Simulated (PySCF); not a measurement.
# C2H9AlS: core binding energies at several levels of theory

How much do the core binding energies of C2H9AlS (`C[S+](C)[AlH3-]`) depend on the level of theory, and what does each level cost?

Computed with PySCF 2.14.0, with density-fitted response routines of our own, on a single molecule in the gas phase. Atoms are numbered from 0 throughout.

## 1. Starting geometry

13 atoms, charge 0, multiplicity 1; geometry from: GFN2-xTB. The atoms were then displaced at random by about 0.01 Å, so the start is not that level's minimum.

Bonds of the start (Å): C0–S1 1.79, S1–C2 1.82, S1–Al3 2.49, C0–H4 1.09, C0–H5 1.12, C0–H6 1.10, C2–H7 1.08, C2–H8 1.07, C2–H9 1.08, Al3–H10 1.54, Al3–H11 1.58, Al3–H12 1.55.

## 2. Optimising the geometry at PBE0-D3(BJ)/def2-SVP

What the job is given:

```
{"job": {"xc": "PBE0", "basis": "def2-SVP", "d3": "d3bj", "grid": 1, "shake": 0.01, "kind": "geom"}, "charge": 0, "multiplicity": 1}
C     -0.317000     1.526700    -0.370300
S     -0.245340     0.379800     1.004520
C     -1.328660    -0.950070     0.390530
Al     1.818170    -0.632110     0.048170
H      0.234330     1.170190    -1.234210
H     -1.382690     1.703310    -0.646760
H      0.098700     2.485380    -0.024310
H     -1.345250    -1.684630     1.184400
H     -2.299380    -0.540670     0.221560
H     -0.881710    -1.393380    -0.488730
H      2.645860     0.656810     0.211760
H      1.195940    -0.932800    -1.375380
H      1.812870    -1.805420     1.068430
```

Run with:

```console
> OMP_NUM_THREADS=1 python probes_run.py task.json out
```

The driver reads the jobs from task.json and runs them one after another.

The program printed:

```text
step   0  E = -721.61505204  max force = 0.022172
step   1  E = -721.62258875  max force = 0.007655
step   2  E = -721.62363113  max force = 0.004464
step   3  E = -721.62420120  max force = 0.000754
step   4  E = -721.62445961  max force = 0.001456
step   5  E = -721.62467417  max force = 0.002499
step   6  E = -721.62479505  max force = 0.001810
step   7  E = -721.62483716  max force = 0.000701
step   8  E = -721.62484831  max force = 0.000384
optimisation converged
```

Wall time 33 s (1 thread of Arm Neoverse V2, shared host); peak memory 0.46 GiB.

Step by step:

```
step  energy from step 0 (eV)  largest force component (eV/Å)
   0                   0.0000                          1.1401
   1                  -0.2051                          0.3936
   2                  -0.2334                          0.2295
   3                  -0.2490                          0.0388
   4                  -0.2560                          0.0749
   5                  -0.2618                          0.1285
   6                  -0.2651                          0.0931
   7                  -0.2663                          0.0360
   8                  -0.2666                          0.0197
```

Distances of close pairs at the start and the end, largest changes first:

```
   bond  before (Å)  after (Å)  change (Å)
Al3–H10       1.541      1.603      +0.062
Al3–H12       1.555      1.602      +0.047
  C2–H8       1.067      1.099      +0.032
Al3–H11       1.582      1.610      +0.028
 S1–Al3       2.489      2.467      -0.022
  C2–H9       1.081      1.099      +0.018
  S1–C2       1.822      1.805      -0.017
  C2–H7       1.082      1.098      +0.017
```

The end geometry stands in the next job.

```
                         at the end point                value
rotational constants (GHz, main isotopes)  5.549, 2.806, 2.231
                        dipole moment (D)                 4.90
```

## 3. Core holes by ΔSCF: SCAN, X2C

What the job is given:

```
{"job": {"kind": "xps"}, "charge": 0, "multiplicity": 1}
C     -0.433675     1.575861    -0.431436
S     -0.224488     0.343993     0.870695
C     -1.381860    -0.931710     0.332283
Al     1.923697    -0.660927     0.191964
H     -0.222532     1.131445    -1.414613
H     -1.451791     1.987335    -0.395378
H      0.292142     2.374657    -0.228500
H     -1.259820    -1.777685     1.022016
H     -2.410824    -0.552009     0.394349
H     -1.140181    -1.257544    -0.689444
H      2.857180     0.622000     0.417758
H      1.488975    -1.001137    -1.320890
H      1.969023    -1.871077     1.240698
```

Method: delta-SCF UKS SCAN, pcX-2 on the ionised atom, pcseg-1 elsewhere, spin-free X2C.

The program printed:

```text
ground state, core basis on atom 0 (C), 140 functions
  cycle   1  E = -723.53746669  |g| = 3.31e-01
  cycle   2  E = -723.53647167  |g| = 3.62e-01
  cycle   3  E = -723.56950537  |g| = 7.19e-02
  cycle   4  E = -723.57102982  |g| = 1.66e-02
  cycle   5  E = -723.57111420  |g| = 5.28e-03
  cycle   6  E = -723.57112136  |g| = 2.10e-03
  cycle   7  E = -723.57112293  |g| = 5.12e-04
  cycle   8  E = -723.57112011  |g| = 2.05e-04
  E(ground) = -723.61979915 Eh
hole in C 1s of atom 0
  cycle   1  E = -712.26801322  |g| = 1.50e+00
  cycle   2  E = -709.64836613  |g| = 2.40e+00
  cycle   3  E = -712.60280513  |g| = 5.66e-01
  cycle   4  E = -712.78626913  |g| = 2.91e-01
  cycle   5  E = -712.83390536  |g| = 1.11e-01
  cycle   6  E = -712.83977453  |g| = 2.83e-02
  cycle   7  E = -712.84023910  |g| = 9.74e-03
  cycle   8  E = -712.84029567  |g| = 3.93e-03
  cycle   9  E = -712.84030673  |g| = 1.77e-03
  cycle  10  E = -712.84031148  |g| = 6.24e-04
  cycle  11  E = -712.84031046  |g| = 2.22e-04
  E(ion) = -712.88993811 Eh   <S^2> = 0.7752   hole on atom = 1.000   binding energy = 291.974 eV
ground state, core basis on atom 1 (S), 151 functions
  cycle   1  E = -723.72284687  |g| = 4.05e-01
  cycle   2  E = -723.72270987  |g| = 4.47e-02
  cycle   3  E = -723.72214296  |g| = 6.27e-02
  cycle   4  E = -723.72320568  |g| = 4.83e-03
  cycle   5  E = -723.72320998  |g| = 1.27e-03
  cycle   6  E = -723.72320954  |g| = 2.55e-04
  E(ground) = -723.75757189 Eh
hole in S 1s of atom 1
  cycle   1  E = -631.43584707  |g| = 5.08e+00
  cycle   2  E = -628.09037715  |g| = 2.98e+00
  cycle   3  E = -618.00277156  |g| = 3.56e+00
  cycle   4  E = -632.50781473  |g| = 5.02e-01
  cycle   5  E = -632.59686264  |g| = 3.22e-01
  cycle   6  E = -632.64674939  |g| = 1.10e-01
  cycle   7  E = -632.65257302  |g| = 2.66e-02
  cycle   8  E = -632.65302728  |g| = 7.00e-03
  cycle   9  E = -632.65305114  |g| = 2.31e-03
  cycle  10  E = -632.65305301  |g| = 6.80e-04
  cycle  11  E = -632.65305178  |g| = 4.03e-04
  E(ion) = -632.67983642 Eh   <S^2> = 0.7517   hole on atom = 1.000   binding energy = 2478.351 eV
hole in S 2p of atom 1
  cycle   1  E = -716.99634721  |g| = 1.53e+00
  cycle   2  E = -714.00048525  |g| = 2.30e+00
  cycle   3  E = -717.07395916  |g| = 7.15e-01
  cycle   4  E = -717.42601820  |g| = 1.61e-01
  cycle   5  E = -717.42895100  |g| = 1.46e-01
  cycle   6  E = -717.44030120  |g| = 1.92e-02
  cycle   7  E = -717.44054939  |g| = 7.93e-03
  cycle   8  E = -717.44058427  |g| = 2.74e-03
  cycle   9  E = -717.44058838  |g| = 9.40e-04
  cycle  10  E = -717.44059044  |g| = 3.94e-04
  E(ion) = -717.48272314 Eh   <S^2> = 0.7533   hole on atom = 1.001   binding energy = 170.747 eV
  2p3/2 = 170.517 eV   2p1/2 = 171.768 eV
ground state, core basis on atom 3 (Al), 151 functions
  cycle   1  E = -723.63873205  |g| = 2.42e-01
  cycle   2  E = -723.63865143  |g| = 5.22e-02
  cycle   3  E = -723.63841131  |g| = 5.13e-02
  cycle   4  E = -723.63905903  |g| = 1.12e-02
  cycle   5  E = -723.63908715  |g| = 4.21e-04
  cycle   6  E = -723.63908683  |g| = 1.75e-04
  E(ground) = -723.65168832 Eh
hole in Al 1s of atom 3
  cycle   1  E = -665.09540386  |g| = 3.97e+00
  cycle   2  E = -665.32739222  |g| = 1.97e+00
  cycle   3  E = -665.89485654  |g| = 5.50e-01
  cycle   4  E = -666.04572724  |g| = 2.94e-01
  cycle   5  E = -666.10404588  |g| = 6.50e-02
  cycle   6  E = -666.10624134  |g| = 2.51e-02
  cycle   7  E = -666.10658886  |g| = 9.42e-03
  cycle   8  E = -666.10663254  |g| = 3.29e-03
  cycle   9  E = -666.10663968  |g| = 8.87e-04
  cycle  10  E = -666.10664025  |g| = 1.18e-04
  E(ion) = -666.12257636 Eh   <S^2> = 0.7522   hole on atom = 1.000   binding energy = 1565.447 eV
hole in Al 2p of atom 3
  cycle   1  E = -720.43229221  |g| = 1.07e+00
  cycle   2  E = -720.39623119  |g| = 9.06e-01
  cycle   3  E = -720.68350044  |g| = 2.14e-01
  cycle   4  E = -720.71238548  |g| = 9.02e-02
  cycle   5  E = -720.71699159  |g| = 2.69e-02
  cycle   6  E = -720.71741447  |g| = 9.53e-03
  cycle   7  E = -720.71745875  |g| = 4.08e-03
  cycle   8  E = -720.71746897  |g| = 8.37e-04
  cycle   9  E = -720.71746848  |g| = 2.96e-04
  E(ion) = -720.73686039 Eh   <S^2> = 0.7523   hole on atom = 1.003   binding energy = 79.317 eV
  2p3/2 = 78.927 eV   2p1/2 = 79.442 eV
```

Run time: 26 s. Hardware: 1 thread of Arm Neoverse V2, shared host; peak memory 0.51 GiB.

Binding energies by hole, beside the orbital energy of the ground state; the difference holds orbital relaxation and, for a density functional, its self-interaction error:

```
       hole  stands for                 environment  ΔSCF (eV; 2p as the shell's mean)  −ε (eV)   ⟨S²⟩
  C1s on C0      C0, C2   methyl carbon bonded to S                             291.97    275.2  0.775
  S1s on S1          S1    sulfur bonded to 2 C, Al                            2478.35   2416.3  0.752
  S2p on S1          S1    sulfur bonded to 2 C, Al                             170.93    159.4  0.753
Al1s on Al3         Al3  aluminium bonded to S, 3 H                            1565.45   1517.0  0.752
Al2p on Al3         Al3  aluminium bonded to S, 3 H                              79.10     69.5  0.752
```

Each hole run stands for the others of its class of like atoms.

With the spin-orbit splitting: S1 2p3/2 170.52, 2p1/2 171.77 eV; Al3 2p3/2 78.93, 2p1/2 79.44 eV. The table gives each 2p level as the mean over the whole 2p shell (two parts 2p3/2, one part 2p1/2), which differs a little from the single hole in the log.

## 4. Core holes by ΔSCF: B3LYP, X2C

Settings changed since step 3:

```diff
@@ -1,2 +1,2 @@
-{"job": {"kind": "xps"}, "charge": 0, "multiplicity": 1}
+{"job": {"kind": "xps", "xc": "B3LYP"}, "charge": 0, "multiplicity": 1}
 C     -0.433675     1.575861    -0.431436
```

Level: delta-SCF UKS B3LYP, pcX-2 on the ionised atom, pcseg-1 elsewhere, spin-free X2C.

The program printed:

```text
ground state, core basis on atom 0 (C), 140 functions
  cycle   1  E = -723.64490357  |g| = 2.54e-01
  cycle   2  E = -723.65354357  |g| = 2.20e-01
  cycle   3  E = -723.66515294  |g| = 5.50e-02
  cycle   4  E = -723.66598301  |g| = 9.49e-03
  cycle   5  E = -723.66600824  |g| = 2.39e-03
  cycle   6  E = -723.66601138  |g| = 9.05e-04
  cycle   7  E = -723.66601142  |g| = 1.37e-04
  E(ground) = -723.66581592 Eh
hole in C 1s of atom 0
  cycle   1  E = -712.36925092  |g| = 1.51e+00
  cycle   2  E = -710.65205176  |g| = 2.18e+00
  cycle   3  E = -712.79075497  |g| = 4.50e-01
  cycle   4  E = -712.91177734  |g| = 1.86e-01
  cycle   5  E = -712.93115880  |g| = 6.52e-02
  cycle   6  E = -712.93328450  |g| = 1.51e-02
  cycle   7  E = -712.93341100  |g| = 4.32e-03
  cycle   8  E = -712.93342251  |g| = 1.65e-03
  cycle   9  E = -712.93342464  |g| = 5.27e-04
  cycle  10  E = -712.93342630  |g| = 1.45e-04
  E(ion) = -712.93335977 Eh   <S^2> = 0.7621   hole on atom = 1.000   binding energy = 292.045 eV
ground state, core basis on atom 1 (S), 151 functions
  cycle   1  E = -723.80431584  |g| = 2.22e-01
  cycle   2  E = -723.80440940  |g| = 3.92e-02
  cycle   3  E = -723.80443054  |g| = 2.63e-02
  cycle   4  E = -723.80455433  |g| = 5.11e-03
  cycle   5  E = -723.80456111  |g| = 1.09e-03
  cycle   6  E = -723.80456125  |g| = 1.07e-04
  E(ground) = -723.80458750 Eh
hole in S 1s of atom 1
  cycle   1  E = -631.59713696  |g| = 5.14e+00
  cycle   2  E = -630.29122809  |g| = 2.68e+00
  cycle   3  E = -628.23161702  |g| = 2.12e+00
  cycle   4  E = -632.75598950  |g| = 2.65e-01
  cycle   5  E = -632.79800141  |g| = 1.03e-01
  cycle   6  E = -632.80329307  |g| = 4.87e-02
  cycle   7  E = -632.80440427  |g| = 1.05e-02
  cycle   8  E = -632.80445432  |g| = 2.73e-03
  cycle   9  E = -632.80446036  |g| = 5.51e-04
  cycle  10  E = -632.80445985  |g| = 1.29e-04
  E(ion) = -632.80452334 Eh   <S^2> = 0.7516   hole on atom = 1.000   binding energy = 2476.238 eV
hole in S 2p of atom 1
  cycle   1  E = -717.10481314  |g| = 1.53e+00
  cycle   2  E = -715.99538508  |g| = 1.76e+00
  cycle   3  E = -717.40134428  |g| = 4.38e-01
  cycle   4  E = -717.53487038  |g| = 9.14e-02
  cycle   5  E = -717.53697010  |g| = 6.41e-02
  cycle   6  E = -717.53896775  |g| = 9.81e-03
  cycle   7  E = -717.53903807  |g| = 2.49e-03
  cycle   8  E = -717.53904120  |g| = 6.40e-04
  cycle   9  E = -717.53904056  |g| = 1.30e-04
  E(ion) = -717.53911844 Eh   <S^2> = 0.7519   hole on atom = 1.001   binding energy = 170.492 eV
  2p3/2 = 170.197 eV   2p1/2 = 171.427 eV
ground state, core basis on atom 3 (Al), 151 functions
  cycle   1  E = -723.70745074  |g| = 1.37e-01
  cycle   2  E = -723.70753269  |g| = 3.04e-02
  cycle   3  E = -723.70756772  |g| = 1.75e-02
  cycle   4  E = -723.70761319  |g| = 4.61e-03
  cycle   5  E = -723.70761784  |g| = 3.03e-04
  E(ground) = -723.70753524 Eh
hole in Al 1s of atom 3
  cycle   1  E = -665.19019157  |g| = 4.02e+00
  cycle   2  E = -665.54899229  |g| = 1.91e+00
  cycle   3  E = -666.08594707  |g| = 4.60e-01
  cycle   4  E = -666.18486496  |g| = 2.12e-01
  cycle   5  E = -666.21570847  |g| = 3.64e-02
  cycle   6  E = -666.21646362  |g| = 9.59e-03
  cycle   7  E = -666.21652224  |g| = 2.07e-03
  cycle   8  E = -666.21652409  |g| = 4.67e-04
  E(ion) = -666.21640048 Eh   <S^2> = 0.7519   hole on atom = 1.000   binding energy = 1564.413 eV
hole in Al 2p of atom 3
  cycle   1  E = -720.50684571  |g| = 1.08e+00
  cycle   2  E = -720.54959818  |g| = 8.33e-01
  cycle   3  E = -720.77578545  |g| = 1.41e-01
  cycle   4  E = -720.78788611  |g| = 6.10e-02
  cycle   5  E = -720.79021047  |g| = 1.25e-02
  cycle   6  E = -720.79031525  |g| = 1.86e-03
  cycle   7  E = -720.79031602  |g| = 4.80e-04
  E(ion) = -720.79020463 Eh   <S^2> = 0.7524   hole on atom = 1.003   binding energy = 79.385 eV
  2p3/2 = 79.130 eV   2p1/2 = 79.570 eV
```

It took 27 s on 1 thread of Arm Neoverse V2, shared host; peak memory 0.6 GiB.

The holes in one table. −ε is the ground-state orbital energy:

```
       hole  stands for                 environment  ΔSCF (eV; 2p as the shell's mean)  −ε (eV)   ⟨S²⟩
  C1s on C0      C0, C2   methyl carbon bonded to S                             292.05    278.5  0.762
  S1s on S1          S1    sulfur bonded to 2 C, Al                            2476.24   2426.5  0.752
  S2p on S1          S1    sulfur bonded to 2 C, Al                             170.61    161.7  0.752
Al1s on Al3         Al3  aluminium bonded to S, 3 H                            1564.41   1526.1  0.752
Al2p on Al3         Al3  aluminium bonded to S, 3 H                              79.28     71.7  0.752
```

Each hole run stands for the others of its class of like atoms.

With the spin-orbit splitting: S1 2p3/2 170.20, 2p1/2 171.43 eV; Al3 2p3/2 79.13, 2p1/2 79.57 eV. The table gives each 2p level as the mean over the whole 2p shell (two parts 2p3/2, one part 2p1/2), which differs a little from the single hole in the log.

## 5. X-ray photoelectron lines: PBE0, X2C

Settings changed since step 4:

```diff
@@ -1,2 +1,2 @@
-{"job": {"kind": "xps", "xc": "B3LYP"}, "charge": 0, "multiplicity": 1}
+{"job": {"kind": "xps", "xc": "PBE0"}, "charge": 0, "multiplicity": 1}
 C     -0.433675     1.575861    -0.431436
```

Method: delta-SCF UKS PBE0, pcX-2 on the ionised atom, pcseg-1 elsewhere, spin-free X2C.

The program printed:

```text
ground state, core basis on atom 0 (C), 140 functions
  cycle   1  E = -723.23648599  |g| = 2.11e-01
  cycle   2  E = -723.24667002  |g| = 1.44e-01
  cycle   3  E = -723.25150971  |g| = 4.52e-02
  cycle   4  E = -723.25204164  |g| = 8.65e-03
  cycle   5  E = -723.25206523  |g| = 1.87e-03
  cycle   6  E = -723.25206524  |g| = 6.17e-04
  cycle   7  E = -723.25206666  |g| = 1.32e-04
  E(ground) = -723.25175436 Eh
hole in C 1s of atom 0
  cycle   1  E = -711.97534397  |g| = 1.51e+00
  cycle   2  E = -710.75726016  |g| = 1.99e+00
  cycle   3  E = -712.43443588  |g| = 3.95e-01
  cycle   4  E = -712.52430583  |g| = 1.50e-01
  cycle   5  E = -712.53722944  |g| = 5.07e-02
  cycle   6  E = -712.53854562  |g| = 1.18e-02
  cycle   7  E = -712.53862762  |g| = 3.43e-03
  cycle   8  E = -712.53863956  |g| = 1.53e-03
  cycle   9  E = -712.53864186  |g| = 6.19e-04
  cycle  10  E = -712.53864228  |g| = 1.18e-04
  E(ion) = -712.53845004 Eh   <S^2> = 0.7660   hole on atom = 1.000   binding energy = 291.524 eV
ground state, core basis on atom 1 (S), 151 functions
  cycle   1  E = -723.39136671  |g| = 2.77e-01
  cycle   2  E = -723.39143943  |g| = 3.25e-02
  cycle   3  E = -723.39142930  |g| = 2.59e-02
  cycle   4  E = -723.39156062  |g| = 4.80e-03
  cycle   5  E = -723.39156631  |g| = 9.07e-04
  cycle   6  E = -723.39156581  |g| = 8.61e-05
  E(ground) = -723.39156241 Eh
hole in S 1s of atom 1
  cycle   1  E = -631.20567361  |g| = 5.13e+00
  cycle   2  E = -630.44918739  |g| = 2.45e+00
  cycle   3  E = -630.79795101  |g| = 1.56e+00
  cycle   4  E = -632.39835611  |g| = 1.55e-01
  cycle   5  E = -632.40862928  |g| = 8.09e-02
  cycle   6  E = -632.41248112  |g| = 2.46e-02
  cycle   7  E = -632.41276677  |g| = 5.49e-03
  cycle   8  E = -632.41278236  |g| = 1.32e-03
  cycle   9  E = -632.41278322  |g| = 3.07e-04
  E(ion) = -632.41279671 Eh   <S^2> = 0.7516   hole on atom = 1.000   binding energy = 2475.658 eV
hole in S 2p of atom 1
  cycle   1  E = -716.69747115  |g| = 1.52e+00
  cycle   2  E = -716.12275473  |g| = 1.52e+00
  cycle   3  E = -717.05128802  |g| = 3.37e-01
  cycle   4  E = -717.12888653  |g| = 6.84e-02
  cycle   5  E = -717.13091256  |g| = 2.74e-02
  cycle   6  E = -717.13126942  |g| = 6.62e-03
  cycle   7  E = -717.13129972  |g| = 1.74e-03
  cycle   8  E = -717.13130180  |g| = 3.22e-04
  E(ion) = -717.13132311 Eh   <S^2> = 0.7522   hole on atom = 1.001   binding energy = 170.350 eV
  2p3/2 = 170.051 eV   2p1/2 = 171.277 eV
ground state, core basis on atom 3 (Al), 151 functions
  cycle   1  E = -723.29289343  |g| = 1.77e-01
  cycle   2  E = -723.29295134  |g| = 2.11e-02
  cycle   3  E = -723.29296718  |g| = 1.53e-02
  cycle   4  E = -723.29301380  |g| = 2.27e-03
  cycle   5  E = -723.29301409  |g| = 2.14e-04
  E(ground) = -723.29286490 Eh
hole in Al 1s of atom 3
  cycle   1  E = -664.80688782  |g| = 4.02e+00
  cycle   2  E = -665.28693911  |g| = 1.77e+00
  cycle   3  E = -665.74237674  |g| = 3.92e-01
  cycle   4  E = -665.81306377  |g| = 1.74e-01
  cycle   5  E = -665.83386027  |g| = 2.71e-02
  cycle   6  E = -665.83427629  |g| = 6.72e-03
  cycle   7  E = -665.83430483  |g| = 1.49e-03
  cycle   8  E = -665.83430676  |g| = 3.40e-04
  E(ion) = -665.83411442 Eh   <S^2> = 0.7520   hole on atom = 1.000   binding energy = 1563.532 eV
hole in Al 2p of atom 3
  cycle   1  E = -720.10526287  |g| = 1.07e+00
  cycle   2  E = -720.19303927  |g| = 7.61e-01
  cycle   3  E = -720.37780694  |g| = 1.23e-01
  cycle   4  E = -720.38676268  |g| = 5.22e-02
  cycle   5  E = -720.38846308  |g| = 9.92e-03
  cycle   6  E = -720.38852677  |g| = 1.61e-03
  cycle   7  E = -720.38852911  |g| = 4.92e-04
  E(ion) = -720.38834281 Eh   <S^2> = 0.7532   hole on atom = 1.003   binding energy = 79.036 eV
  2p3/2 = 78.784 eV   2p1/2 = 79.222 eV
```

Wall time 26 s (1 thread of Arm Neoverse V2, shared host); peak memory 0.58 GiB.

Binding energies by hole, beside the orbital energy of the ground state; the difference holds orbital relaxation and, for a density functional, its self-interaction error:

```
       hole  stands for                 environment  ΔSCF (eV; 2p as the shell's mean)  −ε (eV)   ⟨S²⟩
  C1s on C0      C0, C2   methyl carbon bonded to S                             291.52    279.9  0.766
  S1s on S1          S1    sulfur bonded to 2 C, Al                            2475.66   2431.2  0.752
  S2p on S1          S1    sulfur bonded to 2 C, Al                             170.46    162.8  0.752
Al1s on Al3         Al3  aluminium bonded to S, 3 H                            1563.53   1529.6  0.752
Al2p on Al3         Al3  aluminium bonded to S, 3 H                              78.93     72.4  0.753
```

Each hole run stands for the others of its class of like atoms.

With the spin-orbit splitting: S1 2p3/2 170.05, 2p1/2 171.28 eV; Al3 2p3/2 78.78, 2p1/2 79.22 eV. The table gives each 2p level as the mean over the whole 2p shell (two parts 2p3/2, one part 2p1/2), which differs a little from the single hole in the log.

[end of part 1 of 3]
